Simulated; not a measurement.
This script for a test of scalar relativity of GaP (charge +1) with the Python package of the program (0.2.0) holds a mistake.

Script `gap_x2c.py`:
```python
"""GaP(+) with and without the spin-free two-component Hamiltonian."""

import dft as az
import numpy as np

GEOMETRY = """
Ga    0.00000    0.00000    0.00000
P     0.00000    0.00000    0.00000
"""

system = az.Crystal.molecule()
for line in GEOMETRY.strip().splitlines():
    symbol, *xyz = line.split()
    system = system.atom(symbol, [float(v) for v in xyz])

calculation = (
    system.calculation()
    .functional("pbe")
    .charge(1)
    .spin("collinear", total=3)
    .forces()
)
# a set contracted for a scalar-relativistic Hamiltonian goes with the relativistic run
sets = {"none": "cc-pVTZ", "scalar": "cc-pVTZ-DK"}
found = {kind: calculation.basis(gaussian=basis).pseudopotentials(relativity=kind).run(threads=1).report for kind, basis in sets.items()}
for kind, each in found.items():
    dipole = 4.803205 * np.linalg.norm(each["charge_distribution"]["dipole_moment_e_ang"])
    print(f"{kind:7s} E = {each['free_energy_ev']:.4f} eV  dipole {dipole:.3f} D  largest force component {np.abs(each['forces_ev_ang']).max():.4f} eV/A")
print(f"relativity lowers the total energy by {found['none']['free_energy_ev'] - found['scalar']['free_energy_ev']:.3f} eV")
```

```console
$ python gap_x2c.py
Traceback (most recent call last):
  File "gap_x2c.py", line 25, in <module>
    found = {kind: calculation.basis(gaussian=basis).pseudopotentials(relativity=kind).run(threads=1).report for kind, basis in sets.items()}
                   ~~~~~~~~~~~~~~~~~~~~~~~~~~~~~~~~~~~~~~~~~~~~~~~~~~~~~~~~~~~~~~~~~~~~~~~^^^^^^^^^^^
  ...
dft.GaussianBasisError: two nuclei lie on one point
```
(Library frames cut from the traceback.)

What is wrong, and how is it mended?

The correction:

```diff
--- before
+++ after
@@ -7,3 +7,3 @@
 Ga    0.00000    0.00000    0.00000
-P     0.00000    0.00000    0.00000
+P     0.00000    0.00000    2.37000
 """
```

The mended script runs so:

`python gap_x2c.py` gives:
```text
none    E = -61646.3137 eV  dipole 0.123 D  largest force component 0.9614 eV/A
scalar  E = -62186.2361 eV  dipole 0.175 D  largest force component 0.9974 eV/A
relativity lowers the total energy by 539.922 eV
```

Caveats:
- Total energies depend on the basis set; only differences at equal settings carry meaning.
- The geometry is a force-field or estimated start, not a minimum of this method. The basis set changes with the Hamiltonian (a set recontracted for scalar relativity), and most of the change in the total lies in the cores.
- The species is open-shell (spin multiplicity 4).
- An ion's dipole depends on the origin; the program takes it about the centre of nuclear charge.
- The spin state was assumed, and another may lie lower.
- Run time: 5 s on 1 thread of Arm Neoverse V1, with other jobs on the host, peak memory 0.19 GiB.
